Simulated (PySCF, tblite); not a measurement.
**C5H10O2SeSi: geometry, infrared bands and NMR shifts**

Wanted: the infrared bands and NMR shifts of C5H10O2SeSi (`C[C@@H]1C[C@H](C(=O)O)[Se][SiH2]1`), by calculation.

Computed with tblite 0.8.0 and PySCF 2.14.0, with density-fitted response routines of our own, on a single molecule in the gas phase. Atoms are numbered from 0 throughout.

## 1. The molecule as given

19 atoms, charge 0, multiplicity 1; geometry from: force field or distance geometry start.

Bonds of the start (Å): C0–C1 1.50, C1–C2 1.53, C2–C3 1.52, C3–C4 1.46, C4–O5 1.25, C4–O6 1.40, C3–Se7 1.97, Se7–Si8 2.32, Si8–C1 1.87, C0–H9 1.11, C0–H10 1.12, C0–H11 1.11, C1–H12 1.10, C2–H13 1.10, C2–H14 1.11, C3–H15 1.08, O6–H16 1.01, Si8–H17 1.45, Si8–H18 1.47.

## 2. Optimising the geometry with GFN2-xTB

What the job is given:

```
{"job": {"kind": "relax", "xc": "GFN2-xTB", "basis": "xTB"}, "charge": 0, "multiplicity": 1}
C     -2.179700    -1.045700    -0.165500
C     -1.116400    -0.003200    -0.348400
C      0.237700    -0.466700     0.197900
C      1.286000     0.538300    -0.259900
C      2.662900     0.087300    -0.073000
O      3.447500     0.738900     0.647500
O      3.074300    -1.068800    -0.754300
Se     0.816800     2.014200     0.953900
Si    -1.437200     1.542100     0.658800
H     -2.262600    -1.433400     0.867200
H     -3.166700    -0.641800    -0.504100
H     -1.942800    -1.891600    -0.841200
H     -0.959900     0.245200    -1.409000
H      0.485000    -1.501100    -0.091100
H      0.186900    -0.392200     1.300200
H      1.015100     0.822100    -1.269300
H      4.015500    -1.427700    -0.670700
H     -2.114500     1.297400     1.912000
H     -2.057600     2.595700    -0.158500
```

The run is started by

```
> OMP_NUM_THREADS=1 python probes_run.py task.json out
```

The driver reads the jobs from task.json and runs them one after another.

What it wrote:

```text
step      E/eV     max force
  0    -784.98712    4.415
  1    -785.21139    4.611
  2    -785.39911    0.859
  3    -785.47534    0.901
  4    -785.62379    0.797
  5    -785.66555    0.736
  6    -785.71175    0.406
  7    -785.73225    0.400
  8    -785.74834    0.392
  9    -785.76246    0.393
 10    -785.77702    0.305
 11    -785.78840    0.274
 12    -785.79929    0.235
 13    -785.81002    0.299
 14    -785.81904    0.232
 15    -785.82514    0.189
 16    -785.82900    0.141
 17    -785.83226    0.179
 18    -785.83629    0.201
 19    -785.84114    0.154
 20    -785.84680    0.180
 21    -785.85351    0.204
 22    -785.86146    0.243
 23    -785.86964    0.266
 24    -785.87657    0.186
 25    -785.88171    0.136
 26    -785.88555    0.122
 27    -785.88865    0.139
 28    -785.89088    0.104
 29    -785.89240    0.097
 30    -785.89371    0.094
 31    -785.89517    0.094
 32    -785.89663    0.080
 33    -785.89787    0.079
 34    -785.89898    0.090
 35    -785.90032    0.104
 36    -785.90186    0.111
 37    -785.90324    0.078
 38    -785.90421    0.072
 39    -785.90492    0.079
 40    -785.90559    0.080
 41    -785.90616    0.061
 42    -785.90656    0.040
 43    -785.90688    0.053
 44    -785.90725    0.058
 45    -785.90768    0.053
 46    -785.90805    0.042
 47    -785.90830    0.031
 48    -785.90846    0.031
 49    -785.90862    0.030
 50    -785.90880    0.032
 51    -785.90901    0.035
 52    -785.90922    0.033
 53    -785.90941    0.028
 54    -785.90957    0.028
 55    -785.90971    0.033
 56    -785.90984    0.028
 57    -785.90996    0.029
 58    -785.91008    0.030
 59    -785.91018    0.031
 60    -785.91029    0.028
 61    -785.91040    0.029
 62    -785.91051    0.033
 63    -785.91060    0.024
 64    -785.91067    0.019
 65    -785.91075    0.029
 66    -785.91087    0.034
 67    -785.91099    0.029
 68    -785.91108    0.020
 69    -785.91113    0.014
 70    -785.91115    0.012
 71    -785.91118    0.011
 72    -785.91120    0.012
 73    -785.91122    0.013
 74    -785.91124    0.012
 75    -785.91127    0.015
 76    -785.91129    0.015
 77    -785.91132    0.020
 78    -785.91136    0.017
 79    -785.91139    0.016
 80    -785.91143    0.014
 81    -785.91146    0.015
 82    -785.91149    0.021
 83    -785.91154    0.019
 84    -785.91161    0.023
 85    -785.91168    0.017
 86    -785.91173    0.014
 87    -785.91177    0.022
 88    -785.91181    0.023
 89    -785.91187    0.026
 90    -785.91195    0.024
 91    -785.91204    0.022
 92    -785.91212    0.025
 93    -785.91217    0.028
 94    -785.91223    0.021
 95    -785.91230    0.023
 96    -785.91239    0.022
 97    -785.91247    0.022
 98    -785.91256    0.019
 99    -785.91264    0.028
100    -785.91272    0.028
101    -785.91283    0.048
102    -785.91294    0.034
103    -785.91297    0.146
104    -785.91316    0.018
105    -785.91325    0.015
106    -785.91336    0.057
107    -785.91343    0.031
108    -785.91359    0.022
109    -785.91371    0.019
110    -785.91379    0.040
111    -785.91382    0.051
112    -785.91394    0.031
113    -785.91402    0.053
114    -785.91412    0.053
115    -785.91420    0.053
116    -785.91435    0.053
117    -785.91457    0.067
118    -785.91489    0.045
119    -785.91472    0.287
120    -785.91528    0.144
121    -785.91576    0.036
122    -785.91601    0.137
123    -785.91642    0.095
124    -785.91698    0.136
125    -785.91748    0.049
126    -785.91763    0.251
127    -785.91818    0.042
128    -785.91847    0.037
129    -785.91872    0.269
130    -785.91924    0.043
131    -785.91945    0.043
132    -785.91969    0.199
133    -785.91998    0.064
134    -785.92019    0.046
135    -785.92108    0.039
136    -785.92150    0.111
137    -785.92189    0.092
138    -785.92229    0.068
139    -785.92261    0.040
140    -785.92287    0.125
141    -785.92330    0.060
142    -785.92390    0.047
143    -785.92452    0.091
144    -785.92531    0.085
145    -785.92582    0.269
146    -785.92707    0.097
147    -785.92788    0.103
148    -785.92931    0.138
149    -785.93112    0.189
150    -785.93423    0.236
151    -785.93819    0.201
152    -785.93664    0.740
153    -785.93957    0.617
154    -785.94752    0.340
155    -785.95036    0.277
156    -785.95313    0.214
157    -785.95854    0.272
158    -785.95901    0.138
159    -785.96105    0.211
160    -785.96200    0.207
161    -785.96367    0.179
162    -785.96477    0.149
163    -785.96637    0.078
164    -785.96727    0.234
165    -785.96874    0.074
166    -785.96999    0.067
167    -785.97277    0.103
168    -785.97357    0.095
169    -785.97516    0.100
170    -785.97616    0.074
171    -785.97699    0.143
172    -785.97780    0.084
173    -785.97873    0.075
174    -785.97987    0.078
175    -785.98071    0.113
176    -785.98198    0.077
177    -785.98248    0.192
178    -785.98305    0.046
179    -785.98336    0.037
180    -785.98373    0.077
181    -785.98393    0.034
182    -785.98413    0.029
183    -785.98426    0.018
184    -785.98434    0.019
185    -785.98441    0.017
186    -785.98447    0.015
187    -785.98451    0.014
188    -785.98455    0.013
189    -785.98459    0.012
190    -785.98461    0.019
191    -785.98464    0.013
192    -785.98466    0.012
193    -785.98469    0.012
194    -785.98472    0.013
195    -785.98475    0.012
196    -785.98479    0.012
197    -785.98484    0.014
198    -785.98491    0.017
199    -785.98496    0.016
200    -785.98501    0.023
201    -785.98504    0.026
202    -785.98506    0.026
203    -785.98509    0.024
204    -785.98514    0.021
205    -785.98519    0.021
206    -785.98524    0.022
207    -785.98530    0.025
208    -785.98535    0.029
209    -785.98540    0.028
210    -785.98545    0.019
211    -785.98549    0.010
212    -785.98552    0.012
213    -785.98556    0.015
214    -785.98560    0.018
215    -785.98565    0.015
216    -785.98569    0.012
217    -785.98572    0.009
```

The steps of the relaxation: (not every step is listed)

```
step  energy from step 0 (eV)  largest force (eV/Å)
   0                   0.0000                4.4148
   1                  -0.2243                4.6107
   2                  -0.4120                0.8586
   3                  -0.4882                0.9011
   4                  -0.6367                0.7975
   5                  -0.6784                0.7362
   6                  -0.7246                0.4063
   7                  -0.7451                0.3999
   8                  -0.7612                0.3919
  28                  -0.9038                0.1042
  48                  -0.9213                0.0306
  68                  -0.9240                0.0201
  88                  -0.9247                0.0226
 108                  -0.9265                0.0215
 128                  -0.9313                0.0371
 148                  -0.9422                0.1384
 168                  -0.9864                0.0947
 188                  -0.9974                0.0132
 208                  -0.9982                0.0293
 212                  -0.9984                0.0117
 213                  -0.9984                0.0146
 214                  -0.9985                0.0182
 215                  -0.9985                0.0154
 216                  -0.9986                0.0122
 217                  -0.9986                0.0090
```

Close pairs (by a distance rule), those that changed most:

```
   bond  before (Å)  after (Å)  change (Å)
  C4–O6       1.404      1.338      -0.065
 C3–Se7       1.968      2.016      +0.048
  C4–O5       1.249      1.201      -0.048
 C1–Si8       1.872      1.914      +0.042
Se7–Si8       2.322      2.281      -0.041
 O6–H16       1.011      0.970      -0.041
  C3–C4       1.461      1.499      +0.038
 C0–H10       1.119      1.087      -0.032
```

The end geometry stands in the next job.

## 3. Harmonic vibrations with GFN2-xTB

What the job is given:

```
{"job": {"kind": "ir", "xc": "GFN2-xTB", "basis": "xTB"}, "charge": 0, "multiplicity": 1}
C     -2.359404    -0.972800     0.169882
C     -1.227537    -0.096706    -0.350018
C      0.136620    -0.711799    -0.051281
C      1.269662     0.198484    -0.481653
C      2.605455    -0.216366     0.057833
O      2.786661    -0.984386     0.963306
O      3.600451     0.417487    -0.573902
Se     1.020235     2.055759     0.260811
Si    -1.221537     1.662317     0.405222
H     -2.286622    -1.096807     1.247729
H     -3.324283    -0.526407    -0.057271
H     -2.322868    -1.959985    -0.288406
H     -1.332243    -0.008438    -1.437655
H      0.250621    -1.668729    -0.569884
H      0.234363    -0.908475     1.020091
H      1.327339     0.328119    -1.565122
H      4.454086     0.203186    -0.165523
H     -1.645757     1.670105     1.804602
H     -1.975047     2.624690    -0.396219
```

What it wrote:

```text
mode    cm-1     km/mol
  1      35.8      1.15
  2      44.2      3.14
  3      98.9      0.59
  4     110.5      0.83
  5     205.2      0.72
  6     222.8      0.08
  7     234.5      0.39
  8     272.5      2.06
  9     333.2      1.77
 10     352.5     21.24
 11     405.0     12.25
 12     455.3     30.58
 13     487.0     50.06
 14     509.0      3.81
 15     527.0     10.53
 16     610.2     19.65
 17     621.5     64.69
 18     634.7    296.72
 19     669.5    203.14
 20     719.0    104.05
 21     761.7    249.66
 22     917.0      4.81
 23     928.0     17.50
 24     952.0      2.60
 25    1017.5      4.51
 26    1064.1      3.23
 27    1083.5     10.94
 28    1100.3    197.90
 29    1113.1      9.03
 30    1146.8     46.29
 31    1168.6     32.40
 32    1203.7     34.26
 33    1251.1     81.22
 34    1271.1      1.92
 35    1299.0     30.30
 36    1340.4     17.10
 37    1420.3      2.37
 38    1482.0      4.57
 39    1502.8      1.90
 40    1506.6      6.02
 41    1785.1    454.29
 42    2263.0    296.00
 43    2270.1    191.84
 44    2913.7     34.36
 45    2940.1      8.66
 46    2948.0     35.84
 47    2972.7     15.45
 48    3016.0     37.80
 49    3035.0     33.08
 50    3041.8     19.69
 51    3445.3     39.03
```

Which atoms move in the most intense modes:

```csv
cm⁻¹,km/mol,atoms
635,296.7,"H17 42 %, H18 25 %, C1 10 %"
670,203.1,"Si8 30 %, C1 24 %, H18 10 %"
719,104.0,C4 61 %
762,249.7,"H18 48 %, H17 46 %"
1100,197.9,"O6 32 %, C4 16 %, H16 13 %"
1785,454.3,"C4 63 %, O5 35 %"
2263,296.0,"H17 85 %, H18 11 %"
2270,191.8,"H18 86 %, H17 11 %"
```

## 4. Nuclear shieldings: PBE0/pcSseg-1

The job, as its differences from that of step 3:

```diff
@@ -1,2 +1,2 @@
-{"job": {"kind": "ir", "xc": "GFN2-xTB", "basis": "xTB"}, "charge": 0, "multiplicity": 1}
+{"job": {"kind": "nmr", "xc": "PBE0", "basis": "pcSseg-1"}, "charge": 0, "multiplicity": 1}
 C     -2.359404    -0.972800     0.169882
```

With the program's defaults for keys left out, this is: GIAO PBE0/pcSseg-1 NMR shielding, non-relativistic, gas phase.

What it wrote:

```text
coarse grid: 74728 points
cycle   1  E = -3036.8156065860  dE =  3.239e-01  |g| = 1.144e+00  |ddm| = 4.150e+00
cycle   2  E = -3036.4756351212  dE =  3.400e-01  |g| = 1.693e+00  |ddm| = 2.022e+00
cycle   3  E = -3036.9667568433  dE = -4.911e-01  |g| = 4.089e-01  |ddm| = 1.599e+00
cycle   4  E = -3036.9938290631  dE = -2.707e-02  |g| = 1.451e-01  |ddm| = 3.581e-01
cycle   5  E = -3036.9973776700  dE = -3.549e-03  |g| = 2.904e-02  |ddm| = 9.716e-02
cycle   6  E = -3036.9975031544  dE = -1.255e-04  |g| = 7.484e-03  |ddm| = 2.584e-02
cycle   7  E = -3036.9975159777  dE = -1.282e-05  |g| = 2.473e-03  |ddm| = 9.978e-03
cycle   8  E = -3036.9975175583  dE = -1.581e-06  |g| = 7.344e-04  |ddm| = 3.148e-03
final grid: 157176 points
cycle   9  E = -3036.9975320340  dE =  9.455e-08  |g| = 1.116e-03  |ddm| = 2.626e-03
cycle  10  E = -3036.9975315923  dE =  4.417e-07  |g| = 1.838e-03  |ddm| = 2.696e-03
cycle  11  E = -3036.9975323080  dE = -7.157e-07  |g| = 2.202e-04  |ddm| = 1.621e-03
cycle  12  E = -3036.9975323176  dE = -9.550e-09  |g| = 2.965e-05  |ddm| = 1.864e-04
cycle  13  E = -3036.9975323177  dE = -1.637e-10  |g| = 6.324e-06  |ddm| = 3.085e-05
converged SCF energy = -3036.9975323177

GIAO shielding tensors (ppm)
atom      isotropic    diamagn.    paramagn.     s11        s22        s33       span
  0 C      168.803     243.962     -75.159    156.526    162.660    187.223     30.697
  1 C      156.335     252.018     -95.683    130.028    161.678    177.299     47.272
  2 C      143.726     249.673    -105.948    117.392    153.524    160.261     42.868
  3 C      135.441     248.506    -113.065     90.960    141.823    173.541     82.582
  4 C        9.516     251.041    -241.525    -96.451     49.352     75.648    172.099
  5 O      -90.490     403.329    -493.819   -330.726   -227.619    286.875    617.601
  6 O      126.813     389.169    -262.356    -18.329    147.480    251.287    269.616
  7 Se    1782.712    3001.650   -1218.938   1258.134   1433.171   2656.831   1398.697
  8 Si     358.800     880.021    -521.221    310.700    353.381    412.317    101.617
  9 H       30.520      29.305       1.215     26.216     28.820     36.525     10.310
 10 H       30.258      27.729       2.529     24.904     27.832     38.038     13.134
 11 H       30.085      28.697       1.387     24.929     27.618     37.707     12.778
 12 H       29.995      32.721      -2.726     25.572     28.852     35.560      9.988
 13 H       29.593      32.605      -3.012     24.225     28.645     35.909     11.684
 14 H       29.677      33.105      -3.427     25.185     29.689     34.158      8.973
 15 H       27.589      32.082      -4.493     22.955     25.786     34.025     11.069
 16 H       25.604      28.127      -2.522     19.365     22.243     35.204     15.839
 17 H       26.949      28.925      -1.976     22.984     24.495     33.366     10.382
 18 H       26.673      28.683      -2.010     22.424     24.214     33.380     10.955
```

It took 51 s on 1 thread of Intel Xeon 6975P-C, shared host; peak memory 0.98 GiB.

The references, computed at this level on geometries of the same kind, shield at (ppm): 1H TMS 31.72, 13C TMS 186.9, 29Si TMS 349.2, 17O H2O 336.1, 77Se Me2Se 1758. Their shielding less the atom's gives the shift. The references are single molecules in the gas phase, so shifts against H2O, NH3, PH3, H3PO4 or CFCl3 are not on the usual liquid scales and can be off by tens of ppm. Atoms listed in one row are averaged.

```csv
atoms,environment,σ (ppm),δ (ppm)
C4,carboxylic acid carbon,9.5,177.4
C3,"sp3 CH bonded to Se, α to a carbonyl",135.4,51.5
C2,sp3 CH2 in a ring,143.7,43.2
C1,sp3 CH bonded to Si,156.3,30.6
C0,methyl carbon,168.8,18.1
H16,hydrogen on an acid hydroxyl oxygen,25.60,6.11
H18,"hydrogen on a silicon bonded to C, Se, in a 5-membered ring",26.67,5.04
H17,"hydrogen on a silicon bonded to C, Se, in a 5-membered ring",26.95,4.77
H15,"hydrogen on an sp3 CH bonded to Se, α to a carbonyl",27.59,4.13
H13,hydrogen on an sp3 CH2 in a ring,29.59,2.12
H14,hydrogen on an sp3 CH2 in a ring,29.68,2.04
H12,hydrogen on an sp3 CH bonded to Si,29.99,1.72
"H9, H10, H11",hydrogen on a methyl carbon,30.29,1.43
O5,carbonyl oxygen,-90.5,426.6
O6,acid hydroxyl oxygen,126.8,209.3
Se7,"selenium bonded to C, Si, in a 5-membered ring",1783,-24
Si8,"silicon bonded to C, Se, 2 H, in a 5-membered ring",358.8,-9.6
```

The run also stored atomic charges by several schemes (e):

```
atoms  Mulliken    IAO  Hirshfeld  ESP fit
   C0     -0.19  -0.41      -0.12    -0.51
   C1     -0.60  -0.35      -0.10    -0.11
   C2     -0.08  -0.25      -0.08    -0.04
   C3     -0.39  -0.24      -0.04    -0.66
   C4      0.55   0.53       0.20     0.86
   O5     -0.39  -0.46      -0.26    -0.56
   O6     -0.36  -0.48      -0.17    -0.55
  Se7     -0.30  -0.12      -0.05    -0.17
  Si8      0.69   0.62       0.30     0.46
```

Mayer bond orders: C0–C1 1.05, C1–C2 1.00, C2–C3 0.97, C3–C4 0.89, C4–O5 1.98, C4–O6 1.14, C3–Se7 0.98, Se7–Si8 0.94, Si8–C1 0.88.

Ring of atoms C1, C2, C3, Se7, Si8: NICS(0) -7.5, NICS(1) -4.4, NICS(1)zz -0.5 ppm (means of both faces).

## 5. Outcome

| quantity | value |
| --- | --- |
| strongest single infrared mode (GFN2-xTB) | 1785 cm⁻¹, 454 km/mol |
| zero-point energy (GFN2-xTB) | 88.2 kcal/mol |
| 13C shifts against TMS (PBE0/pcSseg-1) | 177.4, 51.5, 43.2, 30.6, 18.1 ppm |
| 1H shifts against TMS (PBE0/pcSseg-1, means over atoms taken as alike) | 6.11, 5.04, 4.77, 4.13, 2.12, 2.04, 1.72, 1.43 ppm |
| 17O shifts against H2O (PBE0/pcSseg-1) | 426.6, 209.3 ppm |
| 77Se shifts against Me2Se (PBE0/pcSseg-1) | -24 ppm |
| 29Si shifts against TMS (PBE0/pcSseg-1) | -9.6 ppm |

**Reading.** Relaxing lowered the energy by 0.999 eV in 217 steps; the close pair that moved most is C4–O6, from 1.404 to 1.338 Å. All 51 modes are real, so the xTB geometry is a minimum. The strongest single mode, at 1785 cm⁻¹, moves mainly C4 and O5. GFN2-xTB is a fitted tight-binding method: band positions and strengths are rough. Its intensities can rank the bands wrongly. At PBE0/pcSseg-1: The largest span, 1399 ppm, is at Se7, where the paramagnetic term is -1219 ppm. Spin-orbit coupling is left out, which matters for shieldings and couplings at and beside the heavy atoms.
